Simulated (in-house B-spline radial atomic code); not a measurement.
**Hs⁸⁴⁺: excited configurations in jj coupling**

Wanted: excitation energies of Hs⁸⁴⁺ as differences of total energies (ΔSCF).

Program: in-house B-spline radial atomic code version 1. Level of theory: Dirac-Hartree-Fock, average of configuration, Fermi nucleus, basis-set limit. These are calculated values, not measurements, unless marked.

### 1 Starting point

- element: hassium (Z = 108)
- charge: +84
- electrons: 24
- configuration: 1s2 2s2 2p6 3s2 3p6 3d-4 3d+2
- Hamiltonian: Dirac-Coulomb
- nucleus: Fermi, rms radius 5.967 fm

In configurations, a minus sign after the shell means j = l − 1/2 and a plus sign j = l + 1/2; the count of electrons follows.

Settings of the run:

```ini
Z = 108
electrons = 24.0
configuration = 1s2 2s2 2p6 3s2 3p6 3d-4 3d+2
hamiltonian = dirac
method = hf
spin_polarised = False
nucleus = fermi
rms_radius = 5.966643181944908
mass_number = 269
atomic_mass = 269.133649
speed_of_light = 137.035999084
```

The reference is known from an earlier run: -34463.952035 hartree in all. Up to eight levels, counted from the top:

```
orbital  occupation  energy (eV)  <r> (bohr)
  2s1/2           2     -42028.7     0.04300
  2p1/2           2     -41049.9     0.03378
  2p3/2           4     -32108.3     0.04621
  3s1/2           2     -15783.8      0.1105
  3p1/2           2     -15379.5      0.1023
  3p3/2           4     -13028.7      0.1223
  3d3/2           4     -12484.9      0.1038
  3d5/2           2     -12049.4      0.1094
```

### 2 Configuration 1s2 2s2 2p6 3s2 3p6 3d-2 3d+3 6d-1

Changes to the settings of step 1:

```diff
@@ -2,3 +2,3 @@
 electrons = 24.0
-configuration = 1s2 2s2 2p6 3s2 3p6 3d-4 3d+2
+configuration = 1s2 2s2 2p6 3s2 3p6 3d-2 3d+3 6d-1
 hamiltonian = dirac
```

Main fields of the result record, rounded:

```text
{
  "status": "converged",
  "scf [iteration, energy, orbital gradient]": [
    [1, -34012.9903706, 17.8],
    [2, -34096.200563, 0.695],
    [3, -34096.4521677, 0.326],
    [4, -34096.507459, 0.153],
    [5, -34096.5229612, 0.01],
    [6, -34096.5230228, 2.23e-05],
    [7, -34096.5230228, 4.7e-07]
  ],
  "energy [hartree]": {"total": -34096.5230228, "kinetic": 49350.1793336, "nuclear": -86647.6285094, "coulomb": 3536.3505829, "exact_exchange": -335.424429912},
  "breit [hartree]": {"gaunt": 65.91278, "retardation": -6.180592, "frequency_dependence": -2.052966},
  "qed [hartree]": {"self_energy": 70.38894, "uehling": -23.44371, "wichmann_kroll": 1.448421},
  "recoil [hartree]": 0.04036569,
  "total_with_corrections [hartree]": -33990.4097851,
  "orbitals [hartree, bohr; first row names the columns]": [
    ["name", "occ", "eps", "<r>"],
    ["1s1/2", 2.0, -6684.8751, 0.010515],
    ["2s1/2", 2.0, -1552.918, 0.042974],
    ["2p1/2", 2.0, -1516.7276, 0.033746],
    ["2p3/2", 4.0, -1188.5265, 0.046181],
    ["3s1/2", 2.0, -585.71529, 0.11017],
    ["3p1/2", 2.0, -570.11582, 0.10195],
    ["3p3/2", 4.0, -484.37414, 0.12172],
    ["3d3/2", 2.0, -464.81969, 0.10328],
    ["3d5/2", 3.0, -448.8515, 0.10883],
    ["6d3/2", 1.0, -107.09669, 0.55886]
  ],
  "sum_r [bohr^k]": {"-1": 802.893, "1": 2.362216, "2": 0.5588358},
  "energy_minus_base [hartree]": 367.429012,
  "energy_minus_base_with_corrections [hartree]": 366.510282
}
```

Run time: 0.36 s. Hardware: 1 thread, shared host.

energy_minus_base is the energy less that of the reference run.

### 3 Run with 1s2 2s2 2p6 3s2 3p-1 3p+4 3d-4 3d+2 7g+1

Changes to the settings of step 2:

```diff
@@ -2,3 +2,3 @@
 electrons = 24.0
-configuration = 1s2 2s2 2p6 3s2 3p6 3d-2 3d+3 6d-1
+configuration = 1s2 2s2 2p6 3s2 3p-1 3p+4 3d-4 3d+2 7g+1
 hamiltonian = dirac
```

Result record:

```text
{
  "status": "converged",
  "scf [iteration, energy, orbital gradient]": [
    [1, -33884.9450384, 17.9],
    [2, -33972.8190298, 0.964],
    [3, -33973.1122215, 0.451],
    [4, -33973.1761942, 0.211],
    [5, -33973.1939572, 0.0139],
    [6, -33973.1940357, 2.25e-05],
    [7, -33973.1940357, 4.72e-07]
  ],
  "energy [hartree]": {"total": -33973.1940357, "kinetic": 48962.3539605, "nuclear": -86121.7026093, "coulomb": 3520.55941103, "exact_exchange": -334.404797946},
  "breit [hartree]": {"gaunt": 65.12486, "retardation": -6.095933, "frequency_dependence": -2.090501},
  "qed [hartree]": {"self_energy": 70.03921, "uehling": -23.32205, "wichmann_kroll": 1.439344},
  "recoil [hartree]": 0.04103528,
  "total_with_corrections [hartree]": -33868.0580649,
  "orbitals [hartree, bohr; first row names the columns]": [
    ["name", "occ", "eps", "<r>"],
    ["1s1/2", 2.0, -6688.063, 0.010513],
    ["2s1/2", 2.0, -1553.6482, 0.042957],
    ["2p1/2", 2.0, -1517.6363, 0.033783],
    ["2p3/2", 4.0, -1188.8973, 0.046156],
    ["3s1/2", 2.0, -585.70724, 0.11019],
    ["3p1/2", 1.0, -572.06091, 0.10184],
    ["3p3/2", 4.0, -484.50936, 0.12175],
    ["3d3/2", 4.0, -464.69478, 0.10331],
    ["3d5/2", 2.0, -449.08284, 0.10887],
    ["7g9/2", 1.0, -74.297425, 0.73866]
  ],
  "sum_r [bohr^k]": {"-1": 798.0209, "1": 2.537974, "2": 0.8222975},
  "energy_minus_base [hartree]": 490.757999,
  "energy_minus_base_with_corrections [hartree]": 488.862002
}
```

Run time: 0.45 s. Hardware: 1 thread, shared host.

### 4 Configuration 1s2 2s2 2p6 3s2 3p6 3d-2 3d+3 4p-1

Changes to the settings of step 3:

```diff
@@ -2,3 +2,3 @@
 electrons = 24.0
-configuration = 1s2 2s2 2p6 3s2 3p-1 3p+4 3d-4 3d+2 7g+1
+configuration = 1s2 2s2 2p6 3s2 3p6 3d-2 3d+3 4p-1
 hamiltonian = dirac
```

Result record:

```text
{
  "status": "converged",
  "scf [iteration, energy, orbital gradient]": [
    [1, -34195.7385724, 17.7],
    [2, -34277.7019457, 0.858],
    [3, -34277.9984041, 0.4],
    [4, -34278.062697, 0.186],
    [5, -34278.0804022, 0.0125],
    [6, -34278.0804875, 2.31e-05],
    [7, -34278.0804875, 4.57e-07]
  ],
  "energy [hartree]": {"total": -34278.0804875, "kinetic": 49649.3141527, "nuclear": -87202.2700383, "coulomb": 3611.9848224, "exact_exchange": -337.109424308},
  "breit [hartree]": {"gaunt": 66.49389, "retardation": -6.242064, "frequency_dependence": -2.03248},
  "qed [hartree]": {"self_energy": 70.494, "uehling": -23.48669, "wichmann_kroll": 1.451653},
  "recoil [hartree]": 0.04012206,
  "total_with_corrections [hartree]": -34171.3620565,
  "orbitals [hartree, bohr; first row names the columns]": [
    ["name", "occ", "eps", "<r>"],
    ["1s1/2", 2.0, -6680.3302, 0.010516],
    ["2s1/2", 2.0, -1549.3569, 0.042985],
    ["2p1/2", 2.0, -1513.1533, 0.033751],
    ["2p3/2", 4.0, -1185.0283, 0.046197],
    ["3s1/2", 2.0, -582.86429, 0.11026],
    ["3p1/2", 2.0, -567.38213, 0.10201],
    ["3p3/2", 4.0, -481.60171, 0.12186],
    ["3d3/2", 2.0, -461.94066, 0.10342],
    ["3d5/2", 3.0, -445.98793, 0.10896],
    ["4p1/2", 1.0, -288.66615, 0.20873]
  ],
  "sum_r [bohr^k]": {"-1": 808.0293, "1": 2.0137, "2": 0.2558702},
  "energy_minus_base [hartree]": 185.871547,
  "energy_minus_base_with_corrections [hartree]": 185.55801
}
```

Wall time 0.33 s (1 thread, shared host).

### 5 Configuration 1s2 2s2 2p6 3s2 3p-1 3p+4 3d+6 5g-1

Changes to the settings of step 4:

```diff
@@ -2,3 +2,3 @@
 electrons = 24.0
-configuration = 1s2 2s2 2p6 3s2 3p6 3d-2 3d+3 4p-1
+configuration = 1s2 2s2 2p6 3s2 3p-1 3p+4 3d+6 5g-1
 hamiltonian = dirac
```

Result record:

```text
{
  "status": "converged",
  "scf [iteration, energy, orbital gradient]": [
    [1, -33898.7504119, 17.9],
    [2, -33984.0533918, 0.847],
    [3, -33984.2930101, 0.398],
    [4, -33984.3458797, 0.187],
    [5, -33984.3607857, 0.0117],
    [6, -33984.3608412, 2.61e-05],
    [7, -33984.3608412, 5.09e-07]
  ],
  "energy [hartree]": {"total": -33984.3608412, "kinetic": 48843.5411342, "nuclear": -86019.3015515, "coulomb": 3534.06991248, "exact_exchange": -342.670336381},
  "breit [hartree]": {"gaunt": 64.3813, "retardation": -6.098643, "frequency_dependence": -2.136899},
  "qed [hartree]": {"self_energy": 70.17994, "uehling": -23.32808, "wichmann_kroll": 1.439692},
  "recoil [hartree]": 0.04114426,
  "total_with_corrections [hartree]": -33879.8823845,
  "orbitals [hartree, bohr; first row names the columns]": [
    ["name", "occ", "eps", "<r>"],
    ["1s1/2", 2.0, -6689.0632, 0.010513],
    ["2s1/2", 2.0, -1554.0597, 0.04294],
    ["2p1/2", 2.0, -1517.1689, 0.033726],
    ["2p3/2", 4.0, -1190.087, 0.046161],
    ["3s1/2", 2.0, -584.75115, 0.11009],
    ["3p1/2", 1.0, -568.80838, 0.10184],
    ["3p3/2", 4.0, -484.3537, 0.12152],
    ["3d5/2", 6.0, -448.39274, 0.10867],
    ["5g7/2", 1.0, -145.94747, 0.31748]
  ],
  "sum_r [bohr^k]": {"-1": 797.0729, "1": 2.136642, "2": 0.3192125},
  "energy_minus_base [hartree]": 479.591193,
  "energy_minus_base_with_corrections [hartree]": 477.037682
}
```

Wall time 0.33 s (1 thread, shared host).

### 6 1s2 2s2 2p6 3s2 3p-1 3p+4 3d-2 3d+4 7f-1

Changes to the settings of step 5:

```diff
@@ -2,3 +2,3 @@
 electrons = 24.0
-configuration = 1s2 2s2 2p6 3s2 3p-1 3p+4 3d+6 5g-1
+configuration = 1s2 2s2 2p6 3s2 3p-1 3p+4 3d-2 3d+4 7f-1
 hamiltonian = dirac
```

Result record:

```text
{
  "status": "converged",
  "scf [iteration, energy, orbital gradient]": [
    [1, -33857.1293744, 17.9],
    [2, -33943.6394157, 0.909],
    [3, -33943.9382023, 0.425],
    [4, -33944.0032834, 0.198],
    [5, -33944.0213079, 0.0134],
    [6, -33944.0213898, 2.97e-05],
    [7, -33944.0213898, 3.92e-07]
  ],
  "energy [hartree]": {"total": -33944.0213898, "kinetic": 48868.6952487, "nuclear": -85982.4034187, "coulomb": 3498.78575817, "exact_exchange": -329.098977893},
  "breit [hartree]": {"gaunt": 64.59487, "retardation": -6.099275, "frequency_dependence": -2.113178},
  "qed [hartree]": {"self_energy": 70.10863, "uehling": -23.3249, "wichmann_kroll": 1.439508},
  "recoil [hartree]": 0.04100612,
  "total_with_corrections [hartree]": -33839.3747325,
  "orbitals [hartree, bohr; first row names the columns]": [
    ["name", "occ", "eps", "<r>"],
    ["1s1/2", 2.0, -6689.3771, 0.010513],
    ["2s1/2", 2.0, -1554.6695, 0.042949],
    ["2p1/2", 2.0, -1518.2183, 0.033755],
    ["2p3/2", 4.0, -1190.3076, 0.046159],
    ["3s1/2", 2.0, -586.09372, 0.11015],
    ["3p1/2", 1.0, -571.29967, 0.10185],
    ["3p3/2", 4.0, -485.30005, 0.12164],
    ["3d3/2", 2.0, -464.92658, 0.10325],
    ["3d5/2", 4.0, -449.59245, 0.10878],
    ["7f5/2", 1.0, -75.66407, 0.77005]
  ],
  "sum_r [bohr^k]": {"-1": 796.7312, "1": 2.57942, "2": 0.8780527},
  "energy_minus_base [hartree]": 519.930645,
  "energy_minus_base_with_corrections [hartree]": 517.545334
}
```

Wall time 0.48 s (1 thread, shared host).

### 7 1s2 2s2 2p6 3s2 3p6 3d-2 3d+4

Changes to the settings of step 6:

```diff
@@ -2,3 +2,3 @@
 electrons = 24.0
-configuration = 1s2 2s2 2p6 3s2 3p-1 3p+4 3d-2 3d+4 7f-1
+configuration = 1s2 2s2 2p6 3s2 3p6 3d-2 3d+4
 hamiltonian = dirac
```

Result record:

```text
{
  "status": "converged",
  "scf [iteration, energy, orbital gradient]": [
    [1, -34348.7443759, 17.7],
    [2, -34432.2426567, 0.722],
    [3, -34432.5528071, 0.335],
    [4, -34432.6200016, 0.156],
    [5, -34432.6384807, 0.0116],
    [6, -34432.6385708, 2.4e-05],
    [7, -34432.6385708, 4.17e-07]
  ],
  "energy [hartree]": {"total": -34432.6385708, "kinetic": 49678.219344, "nuclear": -87454.5150915, "coulomb": 3689.30437294, "exact_exchange": -345.647196233},
  "breit [hartree]": {"gaunt": 66.39149, "retardation": -6.268475, "frequency_dependence": -2.061752},
  "qed [hartree]": {"self_energy": 70.39028, "uehling": -23.43495, "wichmann_kroll": 1.447882},
  "recoil [hartree]": 0.04039455,
  "total_with_corrections [hartree]": -34326.1336979,
  "orbitals [hartree, bohr; first row names the columns]": [
    ["name", "occ", "eps", "<r>"],
    ["1s1/2", 2.0, -6677.3087, 0.010515],
    ["2s1/2", 2.0, -1545.5849, 0.042989],
    ["2p1/2", 2.0, -1509.1816, 0.033754],
    ["2p3/2", 4.0, -1181.4004, 0.046217],
    ["3s1/2", 2.0, -580.41583, 0.11045],
    ["3p1/2", 2.0, -564.41409, 0.10226],
    ["3p3/2", 4.0, -479.56731, 0.12213],
    ["3d3/2", 2.0, -459.02223, 0.10375],
    ["3d5/2", 4.0, -443.31403, 0.10932]
  ],
  "sum_r [bohr^k]": {"-1": 810.3639, "1": 1.918106, "2": 0.2208263},
  "energy_minus_base [hartree]": 31.3134638,
  "energy_minus_base_with_corrections [hartree]": 30.7863688
}
```

It took 0.28 s on 1 thread, shared host.

### 8 1s2 2s2 2p6 3s2 3p6 3d-1 3d+5

Changes to the settings of step 7:

```diff
@@ -2,3 +2,3 @@
 electrons = 24.0
-configuration = 1s2 2s2 2p6 3s2 3p6 3d-2 3d+4
+configuration = 1s2 2s2 2p6 3s2 3p6 3d-1 3d+5
 hamiltonian = dirac
```

Result record:

```text
{
  "status": "converged",
  "scf [iteration, energy, orbital gradient]": [
    [1, -34333.9354746, 17.7],
    [2, -34416.8314597, 0.72],
    [3, -34417.1223278, 0.336],
    [4, -34417.1855951, 0.157],
    [5, -34417.2030887, 0.0111],
    [6, -34417.2031694, 2.21e-05],
    [7, -34417.2031694, 4.58e-07]
  ],
  "energy [hartree]": {"total": -34417.2031694, "kinetic": 49630.0944981, "nuclear": -87382.8228914, "coulomb": 3684.98518084, "exact_exchange": -349.45995693},
  "breit [hartree]": {"gaunt": 66.22811, "retardation": -6.266191, "frequency_dependence": -2.073269},
  "qed [hartree]": {"self_energy": 70.42526, "uehling": -23.43637, "wichmann_kroll": 1.447963},
  "recoil [hartree]": 0.04041719,
  "total_with_corrections [hartree]": -34310.8372443,
  "orbitals [hartree, bohr; first row names the columns]": [
    ["name", "occ", "eps", "<r>"],
    ["1s1/2", 2.0, -6677.9842, 0.010515],
    ["2s1/2", 2.0, -1546.1127, 0.042985],
    ["2p1/2", 2.0, -1509.4913, 0.03374],
    ["2p3/2", 4.0, -1182.1209, 0.046218],
    ["3s1/2", 2.0, -580.60138, 0.11043],
    ["3p1/2", 2.0, -564.02575, 0.10225],
    ["3p3/2", 4.0, -479.95166, 0.12207],
    ["3d3/2", 1.0, -459.1262, 0.10371],
    ["3d5/2", 5.0, -443.5661, 0.10927]
  ],
  "sum_r [bohr^k]": {"-1": 809.7001, "1": 1.923066, "2": 0.2219357},
  "energy_minus_base [hartree]": 46.7488652,
  "energy_minus_base_with_corrections [hartree]": 46.0828224
}
```

It took 0.29 s on 1 thread, shared host.

### 9 The excitation energies

| net move | configuration | energy above the reference (eV) | with Breit, QED, recoil (eV) | largest <r> (bohr) |
| --- | --- | --- | --- | --- |
| 2×3d3/2 → 2×3d5/2 | 1s2 2s2 2p6 3s2 3p6 3d-2 3d+4 | 852.08 | 837.74 | 0.122 |
| 3×3d3/2 → 3×3d5/2 | 1s2 2s2 2p6 3s2 3p6 3d-1 3d+5 | 1272.10 | 1253.98 | 0.122 |
| 2×3d3/2 → 3d5/2, 4p1/2 | 1s2 2s2 2p6 3s2 3p6 3d-2 3d+3 4p-1 | 5057.82 | 5049.29 | 0.209 |
| 2×3d3/2 → 3d5/2, 6d3/2 | 1s2 2s2 2p6 3s2 3p6 3d-2 3d+3 6d-1 | 9998.25 | 9973.25 | 0.559 |
| 4×3d3/2, 3p1/2 → 4×3d5/2, 5g7/2 | 1s2 2s2 2p6 3s2 3p-1 3p+4 3d+6 5g-1 | 13050.3 | 12980.9 | 0.317 |
| 3p1/2 → 7g9/2 | 1s2 2s2 2p6 3s2 3p-1 3p+4 3d-4 3d+2 7g+1 | 13354.2 | 13302.6 | 0.739 |
| 2×3d3/2, 3p1/2 → 2×3d5/2, 7f5/2 | 1s2 2s2 2p6 3s2 3p-1 3p+4 3d-2 3d+4 7f-1 | 14148.0 | 14083.1 | 0.770 |

**Reading.** The lowest of them is 2×3d3/2 → 2×3d5/2 at 852.08 eV and the highest 2×3d3/2, 3p1/2 → 2×3d5/2, 7f5/2 at 14148.0 eV. 3 of them lie more than 2 % above the ionisation threshold that Koopmans' theorem gives (12049.4 eV), where such states can decay by emitting an electron. Two partly filled shells share a symmetry and can mix in the average, which may lower the energy, for: 2×3d3/2 → 3d5/2, 6d3/2. These are averages over configurations, without correlation, not spectroscopic levels.
